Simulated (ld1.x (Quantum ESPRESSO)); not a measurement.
**A TM potential for manganese, from input to tests**

Task: generate the file, and judge it by its errors in other configurations, its logarithmic derivatives, its ghosts and its cutoff.

The numbers are computed with ld1.x (Quantum ESPRESSO) 7.5 (PBEsol, scalar-relativistic, spin-unpolarised reference atom).

### Step 1. The design

The settings as typed:

* element: manganese (Mn, Z = 25)
* type: norm-conserving Troullier–Martins (Kleinman–Bylander form)
* frozen core: [Ne]
* valence charge: 15
* reference configuration: 3s2 3p6 3d5 4s2 4p0
* partial waves: 3p (bound): rc 0.95 bohr; 3d (bound): rc 1.85 bohr; 3s (bound): rc 0.95 bohr
* occupied shells without a wave: 4s
* local potential: the s channel
* core correction: Bessel-smoothed model core inside 0.85 bohr

The outer shells as boxes (Hund's rule for the drawing; the calculation is spin-unpolarised):

```
[Ne] core
3s [↑↓]
3p [↑↓][↑↓][↑↓]
3d [↑ ][↑ ][↑ ][↑ ][↑ ]
4s [↑↓]
4p [  ][  ][  ]
```

The nodes and maxima of the atom's own shells, from an earlier all-electron run, set the scale for the radii.

All-electron outer shells of the reference configuration (PBEsol, scalar-relativistic, ld1.x):

| shell | level (eV) | outermost node (bohr) | outermost maximum (bohr) |
| --- | --- | --- | --- |
| 2s | -743.11 | 0.08 | 0.23 |
| 2p | -629.76 | – | 0.19 |
| 3s | -85.64 | 0.34 | 0.74 |
| 3p | -54.48 | 0.31 | 0.75 |
| 3d | -6.79 | – | 0.76 |
| 4s | -5.12 | 1.05 | 2.51 |
| 4p | -1.35 | 1.16 | 3.38 |

### Step 2. The generation run

File Mn.in:

```
 &input
   title='Mn', zed=25., rel=1, dft='PBESOL', iswitch=3,
   config='[Ar] 3d5 4s2 4p0',
   nld=3, rlderiv=2.00, eminld=-8.0, emaxld=5.0, deld=0.04
 /
 &inputp
   pseudotype=2, tm=.true., lloc=0,
   nlcc=.true., new_core_ps=.true., rcore=0.85,
   file_pseudopw='Mn.UPF', file_wfcaegen='ae.wfc', file_wfcncgen='nc.wfc', file_beta='beta', file_chi='chi'
 /
3
3P  2  1   6.00   0.00  0.95  0.95  0.0
3D  3  2   5.00   0.00  1.85  1.85  0.0
3S  1  0   2.00   0.00  0.95  0.95  0.0
 &test
   configts(1)='3s2 3p6 3d5 4s2 4p0'
 /
```

Run with:

```sh
ld1.x < Mn.in > Mn.out
```

What the program wrote to Mn.out (without the banner and most projector matrices):

```text
     Program LD1 v.7.5
     --------------------------- All-electron run ----------------------------

     Mn
     scalar relativistic calculation

     atomic number is 25.00
     dft =PBESOL   lsd =0 sic =0 latt =0  beta=0.20 tr2=1.0E-14
     Exchange-correlation= PBESOL
                           (   1   4  10   8   0   0   0)
     mesh =1187 r(mesh) = 100.09544 a.u. xmin = -7.00 dx = 0.01250
     1 Ry =  13.60569312 eV, c = 137.03599908

     n l     nl                  e(Ry)          e(Ha)          e(eV)
     1 0     1S 1( 2.00)      -472.0547      -236.0274     -6422.6318
     2 0     2S 1( 2.00)       -54.6174       -27.3087      -743.1073
     2 1     2P 1( 6.00)       -46.2864       -23.1432      -629.7589
     3 0     3S 1( 2.00)        -6.2947        -3.1474       -85.6441
     3 1     3P 1( 6.00)        -4.0044        -2.0022       -54.4824
     3 2     3D 1( 5.00)        -0.4993        -0.2497        -6.7940
     4 0     4S 1( 2.00)        -0.3766        -0.1883        -5.1246
     4 1     4P 1( 0.00)        -0.0990        -0.0495        -1.3473

     final scf error:  8.7E-15 reached in  28 iterations

     Etot =   -2314.330920 Ry,   -1157.165460 Ha,  -31488.076280 eV

     Ekin =    2339.588539 Ry,    1169.794269 Ha,   31831.723693 eV
     Encl =   -5527.166570 Ry,   -2763.583285 Ha,  -75200.932189 eV
     Eh   =     974.781424 Ry,     487.390712 Ha,   13262.576924 eV
     Exc  =    -101.534313 Ry,     -50.767157 Ha,   -1381.444708 eV

     normalization and overlap integrals

     s(1S/1S) =  1.000000  <r> =   0.0609  <r2> =    0.0050  r(max) =   0.0400
     s(2S/2S) =  1.000000  <r> =   0.2797  <r2> =    0.0924  r(max) =   0.2331
     s(2P/2P) =  1.000000  <r> =   0.2473  <r2> =    0.0752  r(max) =   0.1885
     s(3S/3S) =  1.000000  <r> =   0.8522  <r2> =    0.8387  r(max) =   0.7361
     s(3P/3P) =  1.000000  <r> =   0.9048  <r2> =    0.9664  r(max) =   0.7547
     s(3D/3D) =  1.000000  <r> =   1.2237  <r2> =    2.0297  r(max) =   0.7642
     s(4S/4S) =  1.000000  <r> =   3.0808  <r2> =   11.0264  r(max) =   2.5058
     s(4P/4P) =  1.000000  <r> =   4.4782  <r2> =   24.1204  r(max) =   3.3825

     ------------------------ End of All-electron run ------------------------

     --------------------- Generating NC pseudopotential ---------------------

      Generating local pot.: lloc=0, matching radius rcloc =   0.9500

      Computing core charge for nlcc:

       r > 0.86 : true rho core
      Core charge pseudized with two Bessel functions
      Integrated core pseudo-charge :   2.45

      Wfc   3P  rcut= 0.957  Using Troullier-Martins method

      Wfc   3D  rcut= 1.833  Using Troullier-Martins method

     ------------------- End of pseudopotential generation -------------------

     [... the all-electron block is printed once more ...]


     Computing logarithmic derivative in   1.98853
     Computing logarithmic derivative in   1.98853
     Computing the partial wave expansion
       no projector for channel:   0
     R is outside the sphere for l=    1 j= 0.00
     R is outside the sphere for l=    2 j= 0.00

     ---------------------- Testing the pseudopotential ----------------------

     Mn
     scalar relativistic calculation

     atomic number is 25.00   valence charge is 15.00
     dft =PBESOL   lsd =0 sic =0 latt =0  beta=0.20 tr2=1.0E-14
     mesh =1187 r(mesh) = 100.09544 xmin = -7.00 dx = 0.01250

     n l     nl             e AE (Ry)        e PS (Ry)    De AE-PS (Ry)
     1 0     3S   1( 2.00)       -6.29472       -6.29482        0.00010
     2 1     3P   1( 6.00)       -4.00438       -4.00447        0.00009
     3 2     3D   1( 5.00)       -0.49935       -0.49935        0.00000
     2 0     4S   1( 2.00)       -0.37665       -0.38328        0.00663  !
     3 1     4P   1( 0.00)       -0.09902       -0.09979        0.00077

     eps = 4.2E-15  iter = 19

     Etot =   -2314.330920 Ry,   -1157.165460 Ha,  -31488.076280 eV
     Etotps =  -206.072732 Ry,    -103.036366 Ha,   -2803.762347 eV

     Ekin =      94.118848 Ry,      47.059424 Ha,    1280.552163 eV
     Encl =    -423.547880 Ry,    -211.773940 Ha,   -5762.662472 eV
     Ehrt =     171.108109 Ry,      85.554054 Ha,    2328.044420 eV
     Ecxc =     -24.180681 Ry,     -12.090340 Ha,    -328.994922 eV
     (Ecc =      -1.291673 Ry,      -0.645836 Ha,     -17.574106 eV)
     Epseu=     -23.571128 Ry,     -11.785564 Ha,    -320.701536 eV

     ---------------------- End of pseudopotential test ----------------------
```

Run time: 1.1 s. Hardware: 1 thread of Neoverse-V2, shared host. This counts the later configuration tests of the new file too.

Partial waves on a coarse radial grid (AE all-electron, PS pseudo):

```
r (bohr)    3p AE   3p PS
   0.093  -0.4783  0.0424
   0.185  -0.5452  0.1621
   0.278  -0.1766  0.3448
   0.370   0.2875  0.5605
   0.463   0.6810  0.7799
   0.555   0.9437  0.9627
   0.648   1.0865  1.0841
   0.740   1.1323  1.1301
   0.833   1.1117  1.1114
   0.925   1.0496  1.0496
   1.018   0.9635  0.9635
   1.110   0.8681  0.8681
   1.203   0.7698  0.7698
   1.295   0.6761  0.6761
   1.388   0.5878  0.5878
   1.480   0.5084  0.5084
   1.573   0.4366  0.4366
   1.665   0.3740  0.3740
   1.758   0.3187  0.3187
   1.850   0.2713  0.2713
   1.943   0.2300  0.2300
   2.035   0.1949  0.1949
   2.128   0.1646  0.1646
   2.220   0.1391  0.1391
   2.313   0.1172  0.1172
   2.405   0.0988  0.0988
```

### Step 3. Configuration tests

File Mn.test.in:

```
 &input
   title='Mn', zed=25., rel=1, dft='PBESOL', iswitch=2,
   config='[Ar] 3d5 4s2 4p0'
 /
 &test
   file_pseudo='Mn.UPF', nconf=8,
   configts(1)='3s2 3p6 3d5 4s2 4p0',
   configts(2)='3s2 3p6 3d5 4s1 4p0',
   configts(3)='3s2 3p6 3d5 4s0 4p0',
   configts(4)='3s2 3p6 3d4 4s0 4p0',
   configts(5)='3s2 3p6 3d5 4s1 4p1',
   configts(6)='3s2 3p6 3d3 4s0 4p0',
   configts(7)='3s2 3p6 3d4 4s2 4p0',
   configts(8)='3s2 3p6 3d6 4s1 4p0'
 /
```

Run with:

```sh
ld1.x < Mn.test.in > Mn.test.out
```

Mn.test.out, the pseudopotential blocks:

```text
     ---------------------- Testing the pseudopotential ----------------------

     Mn
     scalar relativistic calculation

     atomic number is 25.00   valence charge is 15.00
     dft =PBESOL   lsd =0 sic =0 latt =0  beta=0.20 tr2=1.0E-14
     mesh =1187 r(mesh) = 100.09544 xmin = -7.00 dx = 0.01250

     n l     nl             e AE (Ry)        e PS (Ry)    De AE-PS (Ry)
     1 0     3S   1( 2.00)       -6.29472       -6.29482        0.00010
     2 1     3P   1( 6.00)       -4.00438       -4.00447        0.00009
     3 2     3D   1( 5.00)       -0.49935       -0.49935        0.00000
     2 0     4S   1( 2.00)       -0.37665       -0.38328        0.00663  !
     3 1     4P   1( 0.00)       -0.09902       -0.09979        0.00077

     eps = 7.5E-15  iter = 19

     Etot =   -2314.330920 Ry,   -1157.165460 Ha,  -31488.076280 eV
     Etotps =  -206.072733 Ry,    -103.036366 Ha,   -2803.762364 eV

     Ekin =      94.118846 Ry,      47.059423 Ha,    1280.552134 eV
     Encl =    -423.547879 Ry,    -211.773940 Ha,   -5762.662467 eV
     Ehrt =     171.108109 Ry,      85.554054 Ha,    2328.044420 eV
     Ecxc =     -24.180681 Ry,     -12.090340 Ha,    -328.994921 eV
     (Ecc =      -1.291673 Ry,      -0.645836 Ha,     -17.574106 eV)
     Epseu=     -23.571128 Ry,     -11.785564 Ha,    -320.701530 eV

     ---------------------- End of pseudopotential test ----------------------

     ---------------------- Testing the pseudopotential ----------------------

     Mn
     [...]
     n l     nl             e AE (Ry)        e PS (Ry)    De AE-PS (Ry)
     1 0     3S   1( 2.00)       -6.89962       -6.91953        0.01991  !
     2 1     3P   1( 6.00)       -4.61021       -4.62940        0.01919  !
     3 2     3D   1( 5.00)       -1.09763       -1.11715        0.01953  !
     2 0     4S   1( 1.00)       -0.87298       -0.91068        0.03771  !
     3 1     4P   1( 0.00)       -0.52585       -0.55864        0.03278  !

     eps = 6.2E-15  iter = 17

     Etot =   -2313.711153 Ry,   -1156.855577 Ha,  -31479.643927 eV
     Etotps =  -205.432092 Ry,    -102.716046 Ha,   -2795.046006 eV
     dEtot_ae =       0.619766 Ry
     dEtot_ps =       0.640641 Ry,   Delta E=      -0.020874 Ry

     [...]
     ---------------------- End of pseudopotential test ----------------------

     ---------------------- Testing the pseudopotential ----------------------

     Mn
     [...]
     n l     nl             e AE (Ry)        e PS (Ry)    De AE-PS (Ry)
     1 0     3S   1( 2.00)       -7.60106       -7.64322        0.04216  !
     2 1     3P   1( 6.00)       -5.31193       -5.35251        0.04058  !
     3 2     3D   1( 5.00)       -1.78459       -1.82734        0.04275  !
     2 0     4S   1( 0.00)       -1.41309       -1.49958        0.08648  !
     3 1     4P   1( 0.00)       -1.00490       -1.09228        0.08737  !

     eps = 5.0E-15  iter = 19

     Etot =   -2312.571083 Ry,   -1156.285542 Ha,  -31464.132484 eV
     Etotps =  -204.230965 Ry,    -102.115482 Ha,   -2778.703834 eV
     dEtot_ae =       1.759837 Ry
     dEtot_ps =       1.841768 Ry,   Delta E=      -0.081931 Ry

     [...]
     ---------------------- End of pseudopotential test ----------------------

     ---------------------- Testing the pseudopotential ----------------------

     Mn
     [...]
     n l     nl             e AE (Ry)        e PS (Ry)    De AE-PS (Ry)
     1 0     3S   1( 2.00)       -8.93365       -8.96968        0.03603  !
     2 1     3P   1( 6.00)       -6.62501       -6.66107        0.03607  !
     3 2     3D   1( 4.00)       -3.02539       -3.05264        0.02725  !
     2 0     4S   1( 0.00)       -2.19616       -2.30199        0.10583  !
     3 1     4P   1( 0.00)       -1.70098       -1.80883        0.10785  !

     eps = 4.8E-15  iter = 14

     Etot =   -2310.183860 Ry,   -1155.091930 Ha,  -31431.652658 eV
     Etotps =  -201.806756 Ry,    -100.903378 Ha,   -2745.720797 eV
     dEtot_ae =       4.147060 Ry
     dEtot_ps =       4.265976 Ry,   Delta E=      -0.118917 Ry

     [...]
     ---------------------- End of pseudopotential test ----------------------

     ---------------------- Testing the pseudopotential ----------------------

     Mn
     [...]
     n l     nl             e AE (Ry)        e PS (Ry)    De AE-PS (Ry)
     1 0     3S   1( 2.00)       -6.41386       -6.41339       -0.00047
     2 1     3P   1( 6.00)       -4.12378       -4.12301       -0.00076
     3 2     3D   1( 5.00)       -0.61356       -0.61339       -0.00017
     2 0     4S   1( 1.00)       -0.44865       -0.45622        0.00756  !
     3 1     4P   1( 1.00)       -0.15564       -0.15276       -0.00288

     eps = 1.1E-15  iter = 21

     Etot =   -2314.045442 Ry,   -1157.022721 Ha,  -31484.192156 eV
     Etotps =  -205.778974 Ry,    -102.889487 Ha,   -2799.765571 eV
     dEtot_ae =       0.285478 Ry
     dEtot_ps =       0.293759 Ry,   Delta E=      -0.008281 Ry

     [...]
     ---------------------- End of pseudopotential test ----------------------

     ---------------------- Testing the pseudopotential ----------------------

     Mn
     [...]
     n l     nl             e AE (Ry)        e PS (Ry)    De AE-PS (Ry)
     1 0     3S   1( 2.00)      -10.45346      -10.46533        0.01186  !
     2 1     3P   1( 6.00)       -8.12105       -8.13526        0.01421  !
     3 2     3D   1( 3.00)       -4.46030       -4.44243       -0.01787  !
     2 0     4S   1( 0.00)       -3.08143       -3.20127        0.11983  !
     3 1     4P   1( 0.00)       -2.50771       -2.62683        0.11912  !

     eps = 1.6E-15  iter = 10

     Etot =   -2306.455933 Ry,   -1153.227966 Ha,  -31380.931622 eV
     Etotps =  -198.071034 Ry,     -99.035517 Ha,   -2694.893710 eV
     dEtot_ae =       7.874987 Ry
     dEtot_ps =       8.001699 Ry,   Delta E=      -0.126711 Ry

     [...]
     ---------------------- End of pseudopotential test ----------------------

     ---------------------- Testing the pseudopotential ----------------------

     Mn
     [...]
     n l     nl             e AE (Ry)        e PS (Ry)    De AE-PS (Ry)
     1 0     3S   1( 2.00)       -7.36313       -7.36495        0.00181
     2 1     3P   1( 6.00)       -5.05764       -5.06071        0.00306
     3 2     3D   1( 4.00)       -1.48828       -1.48295       -0.00533  !
     2 0     4S   1( 2.00)       -0.99860       -1.02124        0.02264  !
     3 1     4P   1( 0.00)       -0.61280       -0.62885        0.01605  !

     eps = 8.6E-15  iter = 23

     Etot =   -2313.359785 Ry,   -1156.679892 Ha,  -31474.863311 eV
     Etotps =  -205.102254 Ry,    -102.551127 Ha,   -2790.558327 eV
     dEtot_ae =       0.971135 Ry
     dEtot_ps =       0.970479 Ry,   Delta E=       0.000656 Ry

     [...]
     ---------------------- End of pseudopotential test ----------------------

     ---------------------- Testing the pseudopotential ----------------------

     Mn
     [...]
     n l     nl             e AE (Ry)        e PS (Ry)    De AE-PS (Ry)
     1 0     3S   1( 2.00)       -5.98125       -5.98723        0.00598  !
     2 1     3P   1( 6.00)       -3.70130       -3.70621        0.00491
     3 2     3D   1( 6.00)       -0.24924       -0.25758        0.00834  !
     2 0     4S   1( 1.00)       -0.30431       -0.31791        0.01360  !
     3 1     4P   1( 0.00)       -0.06519       -0.07137        0.00617  !

     eps = 7.7E-15  iter = 19

     Etot =   -2314.357796 Ry,   -1157.178898 Ha,  -31488.441945 eV
     Etotps =  -206.094072 Ry,    -103.047036 Ha,   -2804.052691 eV
     dEtot_ae =      -0.026876 Ry
     dEtot_ps =      -0.021339 Ry,   Delta E=      -0.005537 Ry

     [...]
     ---------------------- End of pseudopotential test ----------------------
```

The tests as a table, with energies relative to 3s2 3p6 3d5 4s2 4p0.

```csv
valence configuration,charge,ΔE all-electron (eV),error AE − PS (meV)
3s2 3p6 3d5 4s1 4p0,+1,8.432,-284
3s2 3p6 3d5 4s0 4p0,+2,23.944,-1115
3s2 3p6 3d4 4s0 4p0,+3,56.424,-1618
3s2 3p6 3d5 4s1 4p1,0,3.884,-113
3s2 3p6 3d3 4s0 4p0,+4,107.145,-1724
3s2 3p6 3d4 4s2 4p0,+1,13.213,+8.9
3s2 3p6 3d6 4s1 4p0,0,-0.366,-75
```

### Step 4. Does it scatter like the atom?

Taken from the files of the generation run. The phase is arctan(r·u′/u) with u = r·R, unwrapped, with energies in Ry. A pole is an energy at which the radial function vanishes at the test radius. The pseudo phase is shifted by a multiple of π to meet the all-electron one at the reference energy. Levels narrower than the energy grid can be missing from the poles. The last column is the largest difference on the grid between −1 and +1 Ry.

| channel | radius (bohr) | reference (Ry) | poles AE | poles PS | window around the reference with phases within 0.05 rad (Ry) | largest difference near zero (rad) |
| --- | --- | --- | --- | --- | --- | --- |
| s | 1.99 | -6.29 | -6.20 | -6.20 | below 0.1 | 0.074 |
| p | 1.99 | -4.00 | -3.83 | -3.83 | the whole range | 0.016 |
| d | 1.99 | -0.50 | -0.00 | 0.00 | below 2.1 | 0.011 |

Phases (rad) along the scan:

```
E (Ry)    s AE    s PS    d AE    d PS
 -8.00   1.358   1.358   1.394   1.394
 -7.52   1.340   1.340   1.389   1.389
 -7.04   1.307   1.306   1.383   1.383
 -6.56   1.133   1.133   1.376   1.376
 -6.08  -1.656  -1.656   1.368   1.368
 -5.60  -1.749  -1.749   1.360   1.360
 -5.12  -1.781  -1.781   1.350   1.350
 -4.64  -1.804  -1.804   1.338   1.339
 -4.16  -1.826  -1.826   1.324   1.325
 -3.68  -1.850  -1.850   1.308   1.308
 -3.20  -1.877  -1.878   1.286   1.287
 -2.72  -1.911  -1.912   1.258   1.259
 -2.24  -1.954  -1.956   1.216   1.218
 -1.76  -2.012  -2.015   1.146   1.149
 -1.28  -2.095  -2.101   0.990   0.994
 -0.80  -2.224  -2.236   0.280   0.285
 -0.32  -2.442  -2.467  -1.321  -1.320
  0.16  -2.830  -2.884  -1.638  -1.633
  0.64  -3.406  -3.480  -1.761  -1.752
  1.12  -3.906  -3.963  -1.850  -1.835
  1.60  -4.201  -4.239  -1.942  -1.916
  2.08  -4.369  -4.396  -2.063  -2.013
  2.56  -4.473  -4.494  -2.253  -2.152
  3.04  -4.544  -4.562  -2.601  -2.377
  3.52  -4.595  -4.611  -3.208  -2.773
  4.00  -4.635  -4.650  -3.819  -3.356
  4.48  -4.667  -4.682  -4.169  -3.861
  4.96  -4.694  -4.709  -4.355  -4.156
```

### Step 5. Cutoff and ghost test in a Bessel basis

This step uses the generator's waves and projectors in a separate script. Basis: spherical Bessel functions vanishing at 20 bohr, q² up to the cutoff; potential fixed at the reference.

All-electron valence levels (Ry): 3p -4.0044, 4p -0.0990, 3d -0.4994, 3s -6.2947, 4s -0.3766. The lowest levels of each channel (Ry) by cutoff; the last column sums, over occupied levels, occupation times the distance from the level at 400 Ry. A positive value at high cutoff is not a bound level.

```
cutoff (Ry)     p #1     p #2     d #1     s #1     s #2    f #1  Σ f·Δε (mRy)
          8  -1.6360  -0.0200   0.0555  -5.4790  -0.3037  0.1105       18776.2
         15  -2.8962  -0.0574   0.0540  -5.7142  -0.3439  0.1105       10656.9
         25  -3.6785  -0.0846   0.0442  -5.7806  -0.3467  0.1105        5775.0
         40  -3.9654  -0.0974  -0.2762  -6.0858  -0.3653  0.1105        1804.2
         55  -3.9954  -0.0994  -0.4674  -6.2357  -0.3777  0.1105         343.9
         80  -3.9979  -0.0995  -0.4988  -6.2722  -0.3819  0.1105          90.3
        110  -4.0033  -0.0997  -0.4991  -6.2773  -0.3821  0.1105          45.7
        160  -4.0043  -0.0998  -0.4994  -6.2929  -0.3831  0.1105           5.4
        230  -4.0045  -0.0998  -0.4994  -6.2941  -0.3832  0.1105           1.5
        260  -4.0045  -0.0998  -0.4994  -6.2945  -0.3832  0.1105           0.8
        350  -4.0045  -0.0998  -0.4994  -6.2948  -0.3833  0.1105           0.1
        400  -4.0045  -0.0998  -0.4994  -6.2948  -0.3833  0.1105           0.0
```

The sum stays within 10 mRy from 160 Ry and within 1 mRy from 260 Ry. The sum leaves out empty levels, which can need more. Ghost test: no level below the all-electron spectrum of its channel (p, d, s, f tested).

### Step 6. Results

| quantity | value |
| --- | --- |
| cutoffs for 10 and 1 mRy, occupied levels | 160 Ry and 260 Ry |
| bound ghosts | none found |
| largest miss of a reference level | 90 meV (4s) |
| largest test error (AE − PS) | -1724 meV, for 3s2 3p6 3d3 4s0 4p0 |
| largest phase difference near zero energy, channels read | 0.074 rad |

In words: Already in the reference configuration the 4s level is off by 90 meV; it has no partial wave or projector of its own. By total energies transferability is poor: the largest error is 1724 meV on 107.1 eV, for 3s2 3p6 3d3 4s0 4p0. That test lies far up in energy; among those under 40 eV, nearer to bonding, the largest error is 1115 meV. By its cutoff, 160 Ry for the looser tolerance, it is very hard. The slowest occupied level is 3s: taken alone it needs 180 Ry to come within 1 mRy, against 120 Ry for 4s. No bound ghost shows below the valence levels. Of the channels read, s scatters worst near zero energy, by up to 0.07 rad.
